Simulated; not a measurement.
# ZrS: energy and stress against strain

The task, for ZrS: strain the cell along the Voigt pattern (1, -1, 0, 0, 0, 0).

The COD entry's cell or inner coordinates are ideal or old and differ from later refinements, so a difference from it is no clean test against experiment.

Computed with an electronic-structure code (DFT PBE, scalar-relativistic, plane waves, PAW, unless a step's input says otherwise).

### 1 The structure to begin with

The structure is cubic, space group Fm-3m (No. 225). The conventional cell has a = 5.250 Å, b = 5.250 Å, c = 5.250 Å, α = 90.00°, β = 90.00°, γ = 90.00°. Zr (site symmetry m-3m) is surrounded by 6 S at 2.62 Å. S (site symmetry m-3m) is surrounded by 6 Zr at 2.62 Å.

As a file:

```cif
data_structure
_symmetry_space_group_name_H-M 'Fm-3m'
_symmetry_Int_Tables_number 225
_cell_length_a 5.2500
_cell_length_b 5.2500
_cell_length_c 5.2500
_cell_angle_alpha 90.000
_cell_angle_beta 90.000
_cell_angle_gamma 90.000
_cell_volume 144.70
loop_
_atom_site_label
_atom_site_type_symbol
_atom_site_symmetry_multiplicity
_atom_site_Wyckoff_symbol
_atom_site_fract_x
_atom_site_fract_y
_atom_site_fract_z
_atom_site_occupancy
Zr1 Zr 4 a 0.00000 0.00000 0.00000 1
S1 S 4 b 0.50000 0.00000 0.00000 1
```

No relaxation comes first: the listed cell is the starting point.

### 2 Zero of energy

The reference gives a free energy of -5088.6847 eV, pressure -1.71 GPa, largest force 0.000 eV/Å and gap on the mesh none (metal). It was computed beforehand with the settings of the runs below.

### 3 Next: energy and stress against strain

The cell is strained by ε times the Voigt pattern (1, -1, 0, 0, 0, 0) (xx, yy, zz, yz, xz, xy; engineering shear), with fractional coordinates fixed (clamped ions). The stress on the pattern is the sum of the stress components weighted by it, tension positive.

### 4 Point ε = -0.0600

Contents of input.yaml:

```yaml
crystal:
  lattice:
    - [0.0, 2.7825, 2.625]
    - [2.4675, 0.0, 2.625]
    - [2.4675, 2.7825, 0.0]
  atoms:
    - { symbol: Zr, position: [0.0, 0.0, 0.0] }
    - { symbol: S, position: [0.5, 0.5, 0.5] }
basis:
  ecutwfc: 420
kpoints:
  mp_grid: { grid: [8, 8, 8] }
hamiltonian:
  xc: pbe
scf:
  occupations: { method: gaussian, width: 0.15 }
output:
  forces: true
  stress: true
  eigenvalues: true
```

Started as:

```bash
dft run input.yaml --threads 1 --pin off --max-ram 2560MiB --backend cpu --events-out ev --progress --plain --runs-dir out
```

The program printed, cut to the lines that bear on the results:

```text
Warning: RAYON_NUM_THREADS=1 ignored (pool sized by the plan → 1); use --threads N
[...]
Pseudopotentials: kind: paw
Pseudopotential: Zr, paw, valence charge 12, recommended cutoff 420 eV (normal), Zr.paw
Pseudopotential: S, paw, valence charge 6, recommended cutoff 420 eV (normal), S.paw
Functional definition: PBE
[...]
Crystal: 2 atoms, lattice volume = 36.046 Å³
Basis set: ecut = 420 eV, 701 PW (Γ), exchange–correlation on 54×50×50 points (8 copies of the dense FFT grid, shifted against one another)
Bands: 13, of which v1, the nominal top of the filled ones, is band 9 counted from 1 (8 counted from 0)
Symmetry: 8 space group operations
Space group: Fmmm (ITA 69), of the structure as read, at distance tolerance 3.3e-5 Å
k-points: 95 of 512
[...]
SCF iter   1: F=—  HF=-5088.481508 eV  |F-HF|=—  |Δ(HF+E_count)|=         —  Δρ=2.26e-3  dr2=2.01e-3  ethr=1.77e-3  ⟨swp⟩=5.6  Hψ=15432  notcnv=0
[...]
SCF iter   6: F=-5088.479430 eV  HF=-5088.479430 eV  |F-HF|=1.66e-10  |Δ(HF+E_count)|=   2.56e-8  Δρ=2.78e-6  dr2=2.93e-9  ethr=4.39e-10  ⟨swp⟩=5.7  Hψ=6887  notcnv=0
[...]
SCF converged after 6 iterations
Free energy (F): -5088.479430 eV
[...]
E sigma→0 (E₀):  -5088.471078 eV
Entropy (-TS):   -0.016703 eV (-8.351 meV/atom)
Fermi energy:    14.618666 eV
[...]
--- Forces (eV/Å), atoms counted from 1 ---
  atom   1  Zr     0.00000000     0.00000000     0.00000000
  atom   2  S      0.00000000     0.00000000    -0.00000000
[...]
--- Stress (GPa, compression-positive) ---
       21.142345       0.000000      -0.000000
        0.000000     -10.058054      -0.000000
       -0.000000      -0.000000      -2.885099
  P = ⅓ Tr σ = 2.7331 GPa (27.331 kbar)
--- Band table (eV; the first three rows and the last of 95) ---
  k-point 0: bands = ["-35.2964", "-13.3257", "-13.2700", "-13.2428", "-1.2497", "10.9929", "11.0824", "11.3083", "12.7119", "13.3357", "13.5055", "13.9563", "13.9871", "17.1284", "21.9487", "26.0406", "27.0146"]
[...]
```

Run time: 3.8 s. Hardware: 1 thread of Intel Xeon at 2.70GHz, shared host; peak memory 0.37 GiB.

### 5 At ε = 0.0450

Changes to input.yaml since step 4:

```diff
@@ -2,5 +2,5 @@
   lattice:
-    - [0.0, 2.7825, 2.625]
-    - [2.4675, 0.0, 2.625]
-    - [2.4675, 2.7825, 0.0]
+    - [0.0, 2.506875, 2.625]
+    - [2.743125, 0.0, 2.625]
+    - [2.743125, 2.506875, 0.0]
   atoms:
```

Started as:

```bash
dft run input.yaml --threads 1 --pin off --max-ram 2560MiB --backend cpu --events-out ev --progress --plain --runs-dir out
```

The program printed, cut to the lines that bear on the results:

```text
Warning: RAYON_NUM_THREADS=1 ignored (pool sized by the plan → 1); use --threads N
[...]
[... 4 set-up lines as earlier in the session ...]
[...]
Crystal: 2 atoms, lattice volume = 36.103 Å³
Basis set: ecut = 420 eV, 701 PW (Γ), exchange–correlation on 50×54×50 points (8 copies of the dense FFT grid, shifted against one another)
Bands: 13, of which v1, the nominal top of the filled ones, is band 9 counted from 1 (8 counted from 0)
[... 2 set-up lines as earlier in the session ...]
k-points: 95 of 512
[...]
SCF iter   1: F=—  HF=-5088.573799 eV  |F-HF|=—  |Δ(HF+E_count)|=         —  Δρ=1.74e-3  dr2=9.45e-4  ethr=1.77e-3  ⟨swp⟩=5.5  Hψ=15404  notcnv=0
[...]
SCF iter   6: F=-5088.571957 eV  HF=-5088.571957 eV  |F-HF|=6.28e-11  |Δ(HF+E_count)|=   2.31e-8  Δρ=1.72e-6  dr2=1.10e-9  ethr=1.18e-10  ⟨swp⟩=4.7  Hψ=6530  notcnv=0
[...]
SCF converged after 6 iterations
Free energy (F): -5088.571957 eV
[...]
E sigma→0 (E₀):  -5088.563498 eV
Entropy (-TS):   -0.016919 eV (-8.459 meV/atom)
Fermi energy:    14.629172 eV
[...]
--- Forces (eV/Å), atoms counted from 1 ---
  atom   1  Zr    -0.00000000     0.00000000     0.00000000
  atom   2  S      0.00000000     0.00000000    -0.00000000
[...]
--- Stress (GPa, compression-positive) ---
       -8.835244       0.000000      -0.000000
        0.000000      13.884745      -0.000000
       -0.000000      -0.000000      -2.663097
  P = ⅓ Tr σ = 0.7955 GPa (7.955 kbar)
--- Band table (eV; the first three rows and the last of 95) ---
  k-point 0: bands = ["-35.3287", "-13.3398", "-13.2995", "-13.2777", "-1.2519", "10.9976", "11.0724", "11.2197", "12.8417", "13.3081", "13.6550", "13.7744", "13.9936", "16.8590", "21.8894", "26.1810", "26.8761"]
[...]
```

Run time: 4.6 s. Hardware: 1 thread of Intel Xeon at 2.70GHz, shared host; peak memory 0.37 GiB.

### 6 Point ε = -0.0300

Changes to input.yaml since step 5:

```diff
@@ -2,5 +2,5 @@
   lattice:
-    - [0.0, 2.506875, 2.625]
-    - [2.743125, 0.0, 2.625]
-    - [2.743125, 2.506875, 0.0]
+    - [0.0, 2.70375, 2.625]
+    - [2.54625, 0.0, 2.625]
+    - [2.54625, 2.70375, 0.0]
   atoms:
```

Started as:

```bash
dft run input.yaml --threads 1 --pin off --max-ram 2560MiB --backend cpu --events-out ev --progress --plain --runs-dir out
```

The program printed, cut to the lines that bear on the results:

```text
[...]
SCF converged after 6 iterations
Free energy (F): -5088.635861 eV
[...]
E sigma→0 (E₀):  -5088.627878 eV
Entropy (-TS):   -0.015967 eV (-7.983 meV/atom)
Fermi energy:    14.643415 eV
[...]
--- Forces (eV/Å), atoms counted from 1 ---
  atom   1  Zr     0.00000000     0.00000000     0.00000000
  atom   2  S      0.00000000    -0.00000000     0.00000000
[...]
--- Stress (GPa, compression-positive) ---
        7.679809       0.000000      -0.000000
        0.000000      -7.179663      -0.000000
       -0.000000      -0.000000      -2.288966
  P = ⅓ Tr σ = -0.5963 GPa (-5.963 kbar)
--- Band table (eV; the first three rows and the last of 95) ---
  k-point 0: bands = ["-35.3504", "-13.3462", "-13.3202", "-13.3028", "-1.2547", "11.0079", "11.0630", "11.1485", "12.9782", "13.2892", "13.6008", "13.7851", "13.9920", "16.6501", "21.8476", "26.3372", "26.7779"]
[...]
```

Run time: 4.7 s. Hardware: 1 thread of Intel Xeon at 2.70GHz, shared host; peak memory 0.37 GiB.

### 7 ε = 0.0150

Changes to input.yaml since step 6:

```diff
@@ -2,5 +2,5 @@
   lattice:
-    - [0.0, 2.70375, 2.625]
-    - [2.54625, 0.0, 2.625]
-    - [2.54625, 2.70375, 0.0]
+    - [0.0, 2.585625, 2.625]
+    - [2.664375, 0.0, 2.625]
+    - [2.664375, 2.585625, 0.0]
   atoms:
```

Started as:

```bash
dft run input.yaml --threads 1 --pin off --max-ram 2560MiB --backend cpu --events-out ev --progress --plain --runs-dir out
```

The program printed, cut to the lines that bear on the results:

```text
Warning: RAYON_NUM_THREADS=1 ignored (pool sized by the plan → 1); use --threads N
[...]
[... 4 set-up lines as earlier in the session ...]
[...]
Crystal: 2 atoms, lattice volume = 36.168 Å³
Basis set: ecut = 420 eV, 717 PW (Γ), exchange–correlation on 50×54×50 points (8 copies of the dense FFT grid, shifted against one another)
Bands: 13, of which v1, the nominal top of the filled ones, is band 9 counted from 1 (8 counted from 0)
[... 2 set-up lines as earlier in the session ...]
k-points: 95 of 512
[...]
SCF iter   1: F=—  HF=-5088.674623 eV  |F-HF|=—  |Δ(HF+E_count)|=         —  Δρ=1.36e-3  dr2=2.30e-4  ethr=1.77e-3  ⟨swp⟩=5.3  Hψ=15325  notcnv=0
[...]
SCF iter   6: F=-5088.672974 eV  HF=-5088.672974 eV  |F-HF|=1.60e-10  |Δ(HF+E_count)|=   3.99e-9  Δρ=2.34e-6  dr2=1.90e-9  ethr=1.03e-10  ⟨swp⟩=4.7  Hψ=6499  notcnv=0
[...]
SCF converged after 6 iterations
Free energy (F): -5088.672974 eV
[...]
E sigma→0 (E₀):  -5088.665715 eV
Entropy (-TS):   -0.014517 eV (-7.258 meV/atom)
Fermi energy:    14.662316 eV
[...]
--- Forces (eV/Å), atoms counted from 1 ---
  atom   1  Zr     0.00000000     0.00000000     0.00000000
  atom   2  S      0.00000000     0.00000000     0.00000000
[...]
--- Stress (GPa, compression-positive) ---
       -4.770955       0.000000       0.000000
        0.000000       2.350667       0.000000
        0.000000       0.000000      -1.899130
  P = ⅓ Tr σ = -1.4398 GPa (-14.398 kbar)
--- Band table (eV; the first three rows and the last of 95) ---
  k-point 0: bands = ["-35.3631", "-13.3453", "-13.3330", "-13.3218", "-1.2566", "11.0263", "11.0564", "11.0945", "13.1222", "13.2785", "13.4342", "13.8843", "13.9788", "16.5160", "21.8224", "26.5099", "26.7197"]
[...]
```

Wall time 4.9 s (1 thread of Intel Xeon at 2.70GHz, shared host); peak memory 0.37 GiB.

### 8 Point ε = 0.0525

Changes to input.yaml since step 7:

```diff
@@ -2,5 +2,5 @@
   lattice:
-    - [0.0, 2.585625, 2.625]
-    - [2.664375, 0.0, 2.625]
-    - [2.664375, 2.585625, 0.0]
+    - [0.0, 2.4871875, 2.625]
+    - [2.7628125, 0.0, 2.625]
+    - [2.7628125, 2.4871875, 0.0]
   atoms:
```

Started as:

```bash
dft run input.yaml --threads 1 --pin off --max-ram 2560MiB --backend cpu --events-out ev --progress --plain --runs-dir out
```

The program printed, cut to the lines that bear on the results:

```text
[...]
SCF converged after 6 iterations
Free energy (F): -5088.529471 eV
[...]
E sigma→0 (E₀):  -5088.521047 eV
Entropy (-TS):   -0.016848 eV (-8.424 meV/atom)
Fermi energy:    14.623412 eV
[...]
--- Forces (eV/Å), atoms counted from 1 ---
  atom   1  Zr     0.00000000     0.00000000    -0.00000000
  atom   2  S      0.00000000     0.00000000    -0.00000000
[...]
--- Stress (GPa, compression-positive) ---
       -9.487934       0.000000       0.000000
        0.000000      17.370662       0.000000
        0.000000       0.000000      -2.801985
  P = ⅓ Tr σ = 1.6936 GPa (16.936 kbar)
--- Band table (eV; the first three rows and the last of 95) ---
  k-point 0: bands = ["-35.3141", "-13.3336", "-13.2863", "-13.2616", "-1.2506", "10.9948", "11.0773", "11.2618", "12.7759", "13.3209", "13.5821", "13.8641", "13.9910", "16.9869", "21.9168", "26.1088", "26.9404"]
[...]
```

Wall time 6.4 s (1 thread of Intel Xeon at 2.70GHz, shared host); peak memory 0.37 GiB.

### 9 At ε = 0.0375

Changes to input.yaml since step 8:

```diff
@@ -2,5 +2,5 @@
   lattice:
-    - [0.0, 2.4871875, 2.625]
-    - [2.7628125, 0.0, 2.625]
-    - [2.7628125, 2.4871875, 0.0]
+    - [0.0, 2.5265625, 2.625]
+    - [2.7234375, 0.0, 2.625]
+    - [2.7234375, 2.5265625, 0.0]
   atoms:
```

Started as:

```bash
dft run input.yaml --threads 1 --pin off --max-ram 2560MiB --backend cpu --events-out ev --progress --plain --runs-dir out
```

The program printed, cut to the lines that bear on the results:

```text
Warning: RAYON_NUM_THREADS=1 ignored (pool sized by the plan → 1); use --threads N
[...]
[... 4 set-up lines as earlier in the session ...]
[...]
Crystal: 2 atoms, lattice volume = 36.125 Å³
Basis set: ecut = 420 eV, 709 PW (Γ), exchange–correlation on 50×54×50 points (8 copies of the dense FFT grid, shifted against one another)
Bands: 13, of which v1, the nominal top of the filled ones, is band 9 counted from 1 (8 counted from 0)
[... 2 set-up lines as earlier in the session ...]
k-points: 95 of 512
[...]
SCF iter   1: F=—  HF=-5088.609098 eV  |F-HF|=—  |Δ(HF+E_count)|=         —  Δρ=1.56e-3  dr2=6.20e-4  ethr=1.77e-3  ⟨swp⟩=5.3  Hψ=15344  notcnv=0
[...]
SCF iter   6: F=-5088.607322 eV  HF=-5088.607322 eV  |F-HF|=1.64e-10  |Δ(HF+E_count)|=   1.25e-8  Δρ=1.47e-6  dr2=6.63e-10  ethr=1.00e-10  ⟨swp⟩=4.2  Hψ=6561  notcnv=0
[...]
SCF converged after 6 iterations
Free energy (F): -5088.607322 eV
[...]
E sigma→0 (E₀):  -5088.598996 eV
Entropy (-TS):   -0.016651 eV (-8.325 meV/atom)
Fermi energy:    14.635704 eV
[...]
--- Forces (eV/Å), atoms counted from 1 ---
  atom   1  Zr     0.00000000     0.00000000     0.00000000
  atom   2  S      0.00000000     0.00000000     0.00000000
[...]
--- Stress (GPa, compression-positive) ---
       -8.083873       0.000000       0.000000
        0.000000      10.668273       0.000000
        0.000000       0.000000      -2.485380
  P = ⅓ Tr σ = 0.0330 GPa (0.330 kbar)
--- Band table (eV; the first three rows and the last of 95) ---
  k-point 0: bands = ["-35.3407", "-13.3440", "-13.3107", "-13.2913", "-1.2533", "11.0019", "11.0676", "11.1818", "12.9091", "13.2975", "13.6867", "13.7232", "13.9941", "16.7461", "21.8664", "26.2572", "26.8219"]
[...]
```

Wall time 6.1 s (1 thread of Intel Xeon at 2.70GHz, shared host); peak memory 0.37 GiB.

### 10 Point ε = 0.0225

Changes to input.yaml since step 9:

```diff
@@ -2,5 +2,5 @@
   lattice:
-    - [0.0, 2.5265625, 2.625]
-    - [2.7234375, 0.0, 2.625]
-    - [2.7234375, 2.5265625, 0.0]
+    - [0.0, 2.5659375, 2.625]
+    - [2.6840625, 0.0, 2.625]
+    - [2.6840625, 2.5659375, 0.0]
   atoms:
```

Started as:

```bash
dft run input.yaml --threads 1 --pin off --max-ram 2560MiB --backend cpu --events-out ev --progress --plain --runs-dir out
```

The program printed, cut to the lines that bear on the results:

```text
[...]
SCF converged after 6 iterations
Free energy (F): -5088.657719 eV
[...]
E sigma→0 (E₀):  -5088.650168 eV
Entropy (-TS):   -0.015101 eV (-7.551 meV/atom)
Fermi energy:    14.652514 eV
[...]
--- Forces (eV/Å), atoms counted from 1 ---
  atom   1  Zr     0.00000000     0.00000000     0.00000000
  atom   2  S      0.00000000     0.00000000    -0.00000000
[...]
--- Stress (GPa, compression-positive) ---
       -6.076780       0.000000       0.000000
        0.000000       4.897169       0.000000
        0.000000       0.000000      -2.088376
  P = ⅓ Tr σ = -1.0893 GPa (-10.893 kbar)
--- Band table (eV; the first three rows and the last of 95) ---
  k-point 0: bands = ["-35.3578", "-13.3467", "-13.3278", "-13.3128", "-1.2558", "11.0160", "11.0591", "11.1195", "13.0491", "13.2830", "13.5166", "13.8392", "13.9872", "16.5728", "21.8330", "26.4215", "26.7440"]
[...]
```

Wall time 6.1 s (1 thread of Intel Xeon at 2.70GHz, shared host); peak memory 0.37 GiB.

### 11 ε = 0.0075

Changes to input.yaml since step 10:

```diff
@@ -2,5 +2,5 @@
   lattice:
-    - [0.0, 2.5659375, 2.625]
-    - [2.6840625, 0.0, 2.625]
-    - [2.6840625, 2.5659375, 0.0]
+    - [0.0, 2.6053125, 2.625]
+    - [2.6446875, 0.0, 2.625]
+    - [2.6446875, 2.6053125, 0.0]
   atoms:
```

Started as:

```bash
dft run input.yaml --threads 1 --pin off --max-ram 2560MiB --backend cpu --events-out ev --progress --plain --runs-dir out
```

The program printed, cut to the lines that bear on the results:

```text
Warning: RAYON_NUM_THREADS=1 ignored (pool sized by the plan → 1); use --threads N
[...]
[... 4 set-up lines as earlier in the session ...]
[...]
Crystal: 2 atoms, lattice volume = 36.174 Å³
Basis set: ecut = 420 eV, 725 PW (Γ), exchange–correlation on 50×50×50 points (8 copies of the dense FFT grid, shifted against one another)
Bands: 13, of which v1, the nominal top of the filled ones, is band 9 counted from 1 (8 counted from 0)
[... 2 set-up lines as earlier in the session ...]
k-points: 95 of 512
[...]
SCF iter   1: F=—  HF=-5088.683614 eV  |F-HF|=—  |Δ(HF+E_count)|=         —  Δρ=1.31e-3  dr2=1.93e-4  ethr=1.77e-3  ⟨swp⟩=5.3  Hψ=15296  notcnv=0
[...]
SCF iter   6: F=-5088.681833 eV  HF=-5088.681833 eV  |F-HF|=8.01e-10  |Δ(HF+E_count)|=   4.65e-9  Δρ=2.87e-6  dr2=1.77e-9  ethr=1.46e-10  ⟨swp⟩=4.8  Hψ=6531  notcnv=0
[...]
SCF converged after 6 iterations
Free energy (F): -5088.681833 eV
[...]
E sigma→0 (E₀):  -5088.674583 eV
Entropy (-TS):   -0.014501 eV (-7.251 meV/atom)
Fermi energy:    14.670102 eV
[...]
--- Forces (eV/Å), atoms counted from 1 ---
  atom   1  Zr     0.00000000    -0.00000000    -0.00000000
  atom   2  S     -0.00000000     0.00000000     0.00000000
[...]
--- Stress (GPa, compression-positive) ---
       -3.311584       0.000000      -0.000000
        0.000000       0.136979      -0.000000
       -0.000000      -0.000000      -1.760815
  P = ⅓ Tr σ = -1.6451 GPa (-16.451 kbar)
--- Band table (eV; the first three rows and the last of 95) ---
  k-point 0: bands = ["-35.3664", "-13.3421", "-13.3360", "-13.3300", "-1.2569", "11.0390", "11.0549", "11.0729", "13.1974", "13.2756", "13.3536", "13.9199", "13.9658", "16.4812", "21.8159", "26.6027", "26.7049"]
[...]
```

Run time: 6.9 s. Hardware: 1 thread of Intel Xeon at 2.70GHz, shared host; peak memory 0.36 GiB.

### 12 The scan collected

The scan, with free energies counted from the undisturbed cell:

| ε | ΔE (meV/atom) | stress on the pattern (GPa) | pressure (GPa) |
| --- | --- | --- | --- |
| -0.0600 | 102.6 | -31.20 | 2.7 |
| -0.0300 | 24.4 | -14.86 | -0.6 |
| 0.0000 | 0.0 | 0.00 | -1.7 |
| 0.0075 | 1.4 | 3.45 | -1.6 |
| 0.0150 | 5.9 | 7.12 | -1.4 |
| 0.0225 | 13.5 | 10.97 | -1.1 |
| 0.0375 | 38.7 | 18.75 | 0.0 |
| 0.0450 | 56.4 | 22.72 | 0.8 |
| 0.0525 | 77.6 | 26.86 | 1.7 |

Not run, since symmetry makes them alike: 0.0600 repeats -0.0600, -0.0450 repeats 0.0450, 0.0300 repeats -0.0300, -0.0150 repeats 0.0150. Energy, pressure and gap are the same there.

### 13 Results

| quantity | value |
| --- | --- |
| slope of the stress at ε = 0, from the points at -0.0300, 0 and 0.0075 | 467 GPa |

Cutoff, mesh or smearing here differ from converged choices, so read the numbers with care. From the stress slope, C11 + C22 − 2 C12 is about 467 GPa with the ions clamped; letting the atoms relax could not make it stiffer. The step is wide, so higher orders mix in. The reference stands under -1.7 GPa, so this is no zero-stress constant. The undisturbed cell stays the lowest of the sampled points.
